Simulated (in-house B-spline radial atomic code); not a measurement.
# Og⁷⁺: binding energies from hole states

Aim: binding energies of the shells of Og⁷⁺, from runs with electrons taken out, set against the orbital energies of the parent.

The numbers are computed with in-house B-spline radial atomic code version 1 (Dirac-Hartree-Fock, average of configuration, Fermi nucleus, basis-set limit), except any that are marked as measured or tabulated.

## Step 1: The atom as given

- element: oganesson (Z = 118)
- charge: +7
- electrons: 111
- configuration: [Rn] 5f14 6d10 7s1
- Hamiltonian: Dirac-Coulomb
- nucleus: Fermi, rms radius 6.135 fm

Outer shells as boxes (Hund's rule):

[Rn] 5f14 6d10 7s1
```
[Rn] core
5f [↑↓][↑↓][↑↓][↑↓][↑↓][↑↓][↑↓]
6d [↑↓][↑↓][↑↓][↑↓][↑↓]
7s [↑ ]
```

The boxes draw the filling by Hund's rule, which heavy ions in jj coupling don't follow; these runs average over all states of the configuration.

The configuration is taken from the isoelectronic series, and need not be the lowest at this charge.

Settings of the run:

```ini
Z = 118
electrons = 111.0
configuration = [Rn] 5f14 6d10 7s1
hamiltonian = dirac
method = hf
spin_polarised = False
nucleus = fermi
rms_radius = 6.1351936736526005
mass_number = 295
atomic_mass = 295.216178
speed_of_light = 137.035999084
```

This reference run was done before. Its total energy is -54795.650427 hartree, and its levels are (the highest eight at most):

```csv
orbital,occupation,energy (eV),<r> (bohr)
6s1/2,2,-324.51,0.8130
6p1/2,2,-272.55,0.8516
5f5/2,6,-258.11,0.6058
5f7/2,8,-248.04,0.6194
6p3/2,4,-194.23,1.049
6d3/2,4,-126.00,1.214
6d5/2,6,-118.66,1.280
7s1/2,1,-106.43,1.655
```

## Step 2: The 6p1/2 hole

In configurations, a minus sign after the shell means j = l − 1/2 and a plus sign j = l + 1/2; the count of electrons follows.

Settings: those of step 1 with these lines changed.

```diff
@@ -1,4 +1,4 @@
 Z = 118
-electrons = 111.0
-configuration = [Rn] 5f14 6d10 7s1
+electrons = 110.0
+configuration = 1s2 2s2 2p6 3s2 3p6 3d10 4s2 4p6 4d10 4f14 5s2 5p6 5d10 5f14 6s2 6p-1 6p+4 6d10 7s1
 hamiltonian = dirac
```

The program writes no log. Results of the run, from its result record (rounded, main fields):

```text
status: converged
scf [iteration, energy, orbital gradient]:
  - [1, -54756.2142257, 5.18]
  - [2, -54782.7161952, 0.544]
  - [3, -54785.4622972, 0.163]
  - [4, -54785.700144, 0.0725]
  - [5, -54785.7315256, 0.0148]
  - [6, -54785.7339002, 0.00355]
  - [7, -54785.7340705, 0.000503]
  - [8, -54785.7340736, 2.29e-05]
  - [9, -54785.7340736, 6.64e-07]
energy [hartree]: {"total": -54785.7340736, "kinetic": 83598.9332328, "nuclear": -156287.069385, "coulomb": 18646.8163145, "exact_exchange": -744.414235894}
breit [hartree]: {"gaunt": 109.8024, "retardation": -10.85258, "frequency_dependence": -3.195896}
qed [hartree]: {"uehling": -46.83278, "wichmann_kroll": 3.024739}
recoil [hartree]: 0.04432671
orbitals [hartree, bohr; first row names the columns]:
  - ["name", "occ", "eps", "<r>"]
  - ["1s1/2", 2.0, -8189.3474, 0.0088237]
  - ["2s1/2", 2.0, -1722.7818, 0.03612]
  - ["2p1/2", 2.0, -1685.716, 0.027433]
  - ["2p3/2", 4.0, -1142.5379, 0.041967]
  - ["3s1/2", 2.0, -475.14529, 0.096758]
  - ["3p1/2", 2.0, -455.67411, 0.088796]
  - ["3p3/2", 4.0, -322.29151, 0.11464]
  - ["3d3/2", 4.0, -290.60778, 0.097519]
  - ["3d5/2", 6.0, -269.63516, 0.1043]
  - ["4s1/2", 2.0, -144.91498, 0.20796]
  - ["4p1/2", 2.0, -134.94748, 0.20283]
  - ["4p3/2", 4.0, -95.961458, 0.24848]
  - ["4d3/2", 4.0, -80.202272, 0.23944]
  - ["4d5/2", 6.0, -74.291942, 0.25118]
  - ["4f5/2", 6.0, -53.731745, 0.23008]
  - ["4f7/2", 8.0, -51.984845, 0.23549]
  - ["5s1/2", 2.0, -43.793965, 0.40981]
  - ["5p1/2", 2.0, -39.068302, 0.41445]
  - ["5p3/2", 4.0, -27.560601, 0.49906]
  - ["5d3/2", 4.0, -20.539507, 0.52085]
  - ["5d5/2", 6.0, -18.963986, 0.54526]
  - ["5f5/2", 6.0, -10.368287, 0.60251]
  - ["5f7/2", 8.0, -10.012797, 0.61652]
  - ["6s1/2", 2.0, -12.676632, 0.80919]
  - ["6p1/2", 1.0, -10.877549, 0.84541]
  - ["6p3/2", 4.0, -7.8905999, 1.0373]
  - ["6d3/2", 4.0, -5.2973608, 1.1931]
  - ["6d5/2", 6.0, -5.0573372, 1.2479]
  - ["7s1/2", 1.0, -4.4948604, 1.6091]
sum_r [bohr^k]: {"-1": 1326.039, "1": 47.7318, "2": 40.13565}
energy_minus_base [hartree]: 9.91635296
```

Wall time 1.6 s (1 thread, shared host).

energy_minus_base is the energy less that of the reference run.

## Step 3: The 6p3/2 hole

Settings of the run:

```ini
Z = 118
electrons = 110.0
configuration = 1s2 2s2 2p6 3s2 3p6 3d10 4s2 4p6 4d10 4f14 5s2 5p6 5d10 5f14 6s2 6p-2 6p+3 6d10 7s1
hamiltonian = dirac
method = hf
spin_polarised = False
nucleus = fermi
rms_radius = 6.1351936736526005
mass_number = 295
atomic_mass = 295.216178
speed_of_light = 137.035999084
```

Results of the run:

```text
status: converged
scf [iteration, energy, orbital gradient]:
  - [1, -54760.1837967, 5.17]
  - [2, -54785.744621, 0.517]
  - [3, -54788.3134971, 0.163]
  - [4, -54788.5367807, 0.0724]
  - [5, -54788.5666398, 0.014]
  - [6, -54788.5688463, 0.00346]
  - [7, -54788.5689962, 0.000517]
  - [8, -54788.5689999, 2.61e-05]
  - [9, -54788.5689999, 1.3e-06]
  - [10, -54788.5689999, 1.3e-07]
energy [hartree]: {"total": -54788.5689999, "kinetic": 83613.8182041, "nuclear": -156316.017266, "coulomb": 18658.3633958, "exact_exchange": -744.733333924}
breit [hartree]: {"gaunt": 109.8321, "retardation": -10.85293, "frequency_dependence": -3.190034}
qed [hartree]: {"uehling": -46.84038, "wichmann_kroll": 3.02531}
recoil [hartree]: 0.04427184
orbitals [hartree, bohr; first row names the columns]:
  - ["name", "occ", "eps", "<r>"]
  - ["1s1/2", 2.0, -8189.1574, 0.0088238]
  - ["2s1/2", 2.0, -1722.6429, 0.03612]
  - ["2p1/2", 2.0, -1685.5865, 0.027433]
  - ["2p3/2", 4.0, -1142.4012, 0.041968]
  - ["3s1/2", 2.0, -475.02012, 0.096759]
  - ["3p1/2", 2.0, -455.56156, 0.088794]
  - ["3p3/2", 4.0, -322.16562, 0.11464]
  - ["3d3/2", 4.0, -290.48764, 0.09752]
  - ["3d5/2", 6.0, -269.51182, 0.1043]
  - ["4s1/2", 2.0, -144.79306, 0.20797]
  - ["4p1/2", 2.0, -134.84301, 0.2028]
  - ["4p3/2", 4.0, -95.838514, 0.24851]
  - ["4d3/2", 4.0, -80.089108, 0.23946]
  - ["4d5/2", 6.0, -74.171893, 0.25119]
  - ["4f5/2", 6.0, -53.615584, 0.23009]
  - ["4f7/2", 8.0, -51.865791, 0.2355]
  - ["5s1/2", 2.0, -43.676268, 0.4099]
  - ["5p1/2", 2.0, -38.983072, 0.41401]
  - ["5p3/2", 4.0, -27.443038, 0.50003]
  - ["5d3/2", 4.0, -20.454442, 0.5219]
  - ["5d5/2", 6.0, -18.856244, 0.54564]
  - ["5f5/2", 6.0, -10.287203, 0.60432]
  - ["5f7/2", 8.0, -9.9121254, 0.61748]
  - ["6s1/2", 2.0, -12.643574, 0.80876]
  - ["6p1/2", 2.0, -10.765867, 0.84734]
  - ["6p3/2", 3.0, -7.8558777, 1.039]
  - ["6d3/2", 4.0, -5.303665, 1.1923]
  - ["6d5/2", 6.0, -4.9894526, 1.2573]
  - ["7s1/2", 1.0, -4.4752505, 1.616]
sum_r [bohr^k]: {"-1": 1326.285, "1": 47.63685, "2": 39.97126}
energy_minus_base [hartree]: 7.0814267
```

Wall time 1.7 s (1 thread, shared host).

## Step 4: The 6d3/2 hole

Settings of the run:

```ini
Z = 118
electrons = 110.0
configuration = 1s2 2s2 2p6 3s2 3p6 3d10 4s2 4p6 4d10 4f14 5s2 5p6 5d10 5f14 6s2 6p6 6d-3 6d+6 7s1
hamiltonian = dirac
method = hf
spin_polarised = False
nucleus = fermi
rms_radius = 6.1351936736526005
mass_number = 295
atomic_mass = 295.216178
speed_of_light = 137.035999084
```

Results of the run:

```text
status: converged
scf [iteration, energy, orbital gradient]:
  - [1, -54763.1722688, 5.17]
  - [2, -54788.3820431, 0.511]
  - [3, -54790.816019, 0.163]
  - [4, -54791.0303748, 0.0723]
  - [5, -54791.0592355, 0.0136]
  - [6, -54791.061356, 0.00326]
  - [7, -54791.0614988, 0.000515]
  - [8, -54791.0615025, 2.33e-05]
  - [9, -54791.0615025, 4.8e-07]
energy [hartree]: {"total": -54791.0615025, "kinetic": 83616.5102792, "nuclear": -156329.01653, "coulomb": 18666.6931347, "exact_exchange": -745.248386637}
breit [hartree]: {"gaunt": 109.8412, "retardation": -10.85528, "frequency_dependence": -3.193389}
qed [hartree]: {"uehling": -46.84004, "wichmann_kroll": 3.025302}
recoil [hartree]: 0.04426913
orbitals [hartree, bohr; first row names the columns]:
  - ["name", "occ", "eps", "<r>"]
  - ["1s1/2", 2.0, -8189.051, 0.0088238]
  - ["2s1/2", 2.0, -1722.5555, 0.036121]
  - ["2p1/2", 2.0, -1685.49, 0.027433]
  - ["2p3/2", 4.0, -1142.3191, 0.041968]
  - ["3s1/2", 2.0, -474.94007, 0.096759]
  - ["3p1/2", 2.0, -455.47774, 0.088794]
  - ["3p3/2", 4.0, -322.08714, 0.11464]
  - ["3d3/2", 4.0, -290.40193, 0.097522]
  - ["3d5/2", 6.0, -269.43146, 0.1043]
  - ["4s1/2", 2.0, -144.71459, 0.20796]
  - ["4p1/2", 2.0, -134.75723, 0.20281]
  - ["4p3/2", 4.0, -95.762519, 0.24849]
  - ["4d3/2", 4.0, -80.001055, 0.23948]
  - ["4d5/2", 6.0, -74.092131, 0.25119]
  - ["4f5/2", 6.0, -53.53155, 0.23009]
  - ["4f7/2", 8.0, -51.784475, 0.2355]
  - ["5s1/2", 2.0, -43.60333, 0.40987]
  - ["5p1/2", 2.0, -38.89415, 0.41407]
  - ["5p3/2", 4.0, -27.376641, 0.49953]
  - ["5d3/2", 4.0, -20.365011, 0.52271]
  - ["5d5/2", 6.0, -18.784668, 0.546]
  - ["5f5/2", 6.0, -10.20648, 0.60435]
  - ["5f7/2", 8.0, -9.8434316, 0.61851]
  - ["6s1/2", 2.0, -12.628952, 0.81062]
  - ["6p1/2", 2.0, -10.679169, 0.84698]
  - ["6p3/2", 4.0, -7.8079695, 1.0415]
  - ["6d3/2", 3.0, -5.2690342, 1.1953]
  - ["6d5/2", 6.0, -4.9964083, 1.2575]
  - ["7s1/2", 1.0, -4.4611797, 1.6188]
sum_r [bohr^k]: {"-1": 1326.395, "1": 47.5212, "2": 39.66762}
energy_minus_base [hartree]: 4.58892411
```

Wall time 1.6 s (1 thread, shared host).

Radial density 4πr²n(r) and radial functions P(r) = rR(r):

```
r (bohr)      4πr²n    6d5/2    7s1/2
 0.00125      127.1   0.0000   0.1049
 0.00194      172.8   0.0002   0.1150
 0.00302      213.7   0.0006   0.1137
 0.00471      231.3   0.0019   0.0903
 0.00734      213.5   0.0060   0.0336
  0.0114      186.9   0.0182  -0.0559
  0.0178      206.6   0.0510  -0.1439
  0.0277      241.7   0.1237  -0.1373
  0.0432      207.8   0.2382   0.0406
  0.0673      232.1   0.2954   0.2198
   0.105      218.7   0.0723   0.0042
   0.163      185.9  -0.3477  -0.2982
   0.254      151.6  -0.1808   0.1710
   0.396      85.29   0.5342   0.2668
   0.618      62.73   0.1160  -0.5502
   0.962      27.97  -0.9474   0.0716
    1.50      9.421  -0.8594   0.9737
    2.33     0.7052  -0.2301   0.5015
    3.64   0.003609  -0.0131   0.0480
    5.67  2.746e-07  -0.0001   0.0005
```

On the record's full grid the radial density has clear maxima near r = 0.0047, 0.028, 0.084, 0.20 bohr.

## Step 5: The 6d5/2 hole

Settings of the run:

```ini
Z = 118
electrons = 110.0
configuration = 1s2 2s2 2p6 3s2 3p6 3d10 4s2 4p6 4d10 4f14 5s2 5p6 5d10 5f14 6s2 6p6 6d-4 6d+5 7s1
hamiltonian = dirac
method = hf
spin_polarised = False
nucleus = fermi
rms_radius = 6.1351936736526005
mass_number = 295
atomic_mass = 295.216178
speed_of_light = 137.035999084
```

Results of the run:

```text
status: converged
scf [iteration, energy, orbital gradient]:
  - [1, -54763.4550574, 5.17]
  - [2, -54788.6213987, 0.513]
  - [3, -54791.0783997, 0.165]
  - [4, -54791.2930541, 0.0727]
  - [5, -54791.3218865, 0.0136]
  - [6, -54791.3240066, 0.00326]
  - [7, -54791.3241496, 0.000518]
  - [8, -54791.3241534, 2.69e-05]
  - [9, -54791.3241534, 8.22e-07]
energy [hartree]: {"total": -54791.3241534, "kinetic": 83617.1816625, "nuclear": -156332.49348, "coulomb": 18669.2738364, "exact_exchange": -745.286172081}
breit [hartree]: {"gaunt": 109.8441, "retardation": -10.85524, "frequency_dependence": -3.193208}
qed [hartree]: {"uehling": -46.83982, "wichmann_kroll": 3.025287}
recoil [hartree]: 0.04426848
orbitals [hartree, bohr; first row names the columns]:
  - ["name", "occ", "eps", "<r>"]
  - ["1s1/2", 2.0, -8189.0201, 0.0088238]
  - ["2s1/2", 2.0, -1722.5259, 0.036121]
  - ["2p1/2", 2.0, -1685.4628, 0.027434]
  - ["2p3/2", 4.0, -1142.2874, 0.041968]
  - ["3s1/2", 2.0, -474.9141, 0.096759]
  - ["3p1/2", 2.0, -455.45289, 0.088795]
  - ["3p3/2", 4.0, -322.06086, 0.11464]
  - ["3d3/2", 4.0, -290.38039, 0.09752]
  - ["3d5/2", 6.0, -269.40319, 0.1043]
  - ["4s1/2", 2.0, -144.68941, 0.20796]
  - ["4p1/2", 2.0, -134.73628, 0.2028]
  - ["4p3/2", 4.0, -95.736692, 0.2485]
  - ["4d3/2", 4.0, -79.982549, 0.23946]
  - ["4d5/2", 6.0, -74.063517, 0.25121]
  - ["4f5/2", 6.0, -53.508771, 0.23009]
  - ["4f7/2", 8.0, -51.758489, 0.2355]
  - ["5s1/2", 2.0, -43.579296, 0.40987]
  - ["5p1/2", 2.0, -38.880336, 0.41402]
  - ["5p3/2", 4.0, -27.348981, 0.49959]
  - ["5d3/2", 4.0, -20.353464, 0.5221]
  - ["5d5/2", 6.0, -18.753203, 0.54666]
  - ["5f5/2", 6.0, -10.190566, 0.60508]
  - ["5f7/2", 8.0, -9.8159157, 0.61824]
  - ["6s1/2", 2.0, -12.611664, 0.81089]
  - ["6p1/2", 2.0, -10.704676, 0.84921]
  - ["6p3/2", 4.0, -7.7639733, 1.0414]
  - ["6d3/2", 4.0, -5.2652001, 1.1969]
  - ["6d5/2", 5.0, -4.9799512, 1.2586]
  - ["7s1/2", 1.0, -4.4529991, 1.6206]
sum_r [bohr^k]: {"-1": 1326.424, "1": 47.48134, "2": 39.55638}
energy_minus_base [hartree]: 4.32627321
```

Wall time 1.6 s (1 thread, shared host).

## Step 6: The 7s hole

Settings of the run:

```ini
Z = 118
electrons = 110.0
configuration = 1s2 2s2 2p6 3s2 3p6 3d10 4s2 4p6 4d10 4f14 5s2 5p6 5d10 5f14 6s2 6p6 6d10
hamiltonian = dirac
method = hf
spin_polarised = False
nucleus = fermi
rms_radius = 6.1351936736526005
mass_number = 295
atomic_mass = 295.216178
speed_of_light = 137.035999084
```

Results of the run:

```text
status: converged
scf [iteration, energy, orbital gradient]:
  - [1, -54763.6529945, 5.17]
  - [2, -54789.0792374, 0.466]
  - [3, -54791.5097626, 0.163]
  - [4, -54791.7232719, 0.0723]
  - [5, -54791.7525154, 0.0127]
  - [6, -54791.754564, 0.00315]
  - [7, -54791.7547081, 0.000497]
  - [8, -54791.7547114, 3.35e-05]
  - [9, -54791.7547114, 6.09e-07]
energy [hartree]: {"total": -54791.7547114, "kinetic": 83613.4939652, "nuclear": -156342.224329, "coulomb": 18683.1676153, "exact_exchange": -746.191963413}
breit [hartree]: {"gaunt": 109.8386, "retardation": -10.855, "frequency_dependence": -3.193563}
qed [hartree]: {"uehling": -46.83386, "wichmann_kroll": 3.024944}
recoil [hartree]: 0.04426873
orbitals [hartree, bohr; first row names the columns]:
  - ["name", "occ", "eps", "<r>"]
  - ["1s1/2", 2.0, -8188.9012, 0.0088238]
  - ["2s1/2", 2.0, -1722.3913, 0.036121]
  - ["2p1/2", 2.0, -1685.3319, 0.027433]
  - ["2p3/2", 4.0, -1142.1553, 0.041968]
  - ["3s1/2", 2.0, -474.78028, 0.09676]
  - ["3p1/2", 2.0, -455.32067, 0.088795]
  - ["3p3/2", 4.0, -321.93052, 0.11464]
  - ["3d3/2", 4.0, -290.24773, 0.097521]
  - ["3d5/2", 6.0, -269.27356, 0.1043]
  - ["4s1/2", 2.0, -144.55935, 0.20797]
  - ["4p1/2", 2.0, -134.60778, 0.20281]
  - ["4p3/2", 4.0, -95.610178, 0.2485]
  - ["4d3/2", 4.0, -79.855009, 0.23946]
  - ["4d5/2", 6.0, -73.940058, 0.2512]
  - ["4f5/2", 6.0, -53.381749, 0.2301]
  - ["4f7/2", 8.0, -51.632829, 0.23551]
  - ["5s1/2", 2.0, -43.452766, 0.40994]
  - ["5p1/2", 2.0, -38.755556, 0.41404]
  - ["5p3/2", 4.0, -27.228617, 0.49953]
  - ["5d3/2", 4.0, -20.230191, 0.52215]
  - ["5d5/2", 6.0, -18.637756, 0.54612]
  - ["5f5/2", 6.0, -10.069976, 0.60545]
  - ["5f7/2", 8.0, -9.6999749, 0.61905]
  - ["6s1/2", 2.0, -12.492449, 0.813]
  - ["6p1/2", 2.0, -10.591269, 0.8505]
  - ["6p3/2", 4.0, -7.6973463, 1.043]
  - ["6d3/2", 4.0, -5.1772224, 1.2021]
  - ["6d5/2", 6.0, -4.9000604, 1.2652]
sum_r [bohr^k]: {"-1": 1326.507, "1": 47.19878, "2": 38.62631}
energy_minus_base [hartree]: 3.89571517
```

Wall time 1.5 s (1 thread, shared host).

## Step 7: Binding energies

| hole | ΔSCF (eV) | −ε of the parent (eV) | −ε less ΔSCF (eV) |
| --- | --- | --- | --- |
| 6p1/2 | 269.84 | 272.55 | 2.71 |
| 6p3/2 | 192.70 | 194.23 | 1.54 |
| 6d3/2 | 124.87 | 126.00 | 1.13 |
| 6d5/2 | 117.72 | 118.66 | 0.94 |
| 7s | 106.01 | 106.43 | 0.42 |

What this shows: Relaxation of the remaining electrons brings each binding energy under −ε, by 2.7 eV for 6p1/2 and 0.42 eV for 7s. Values are for the free ion, measured from the vacuum level.
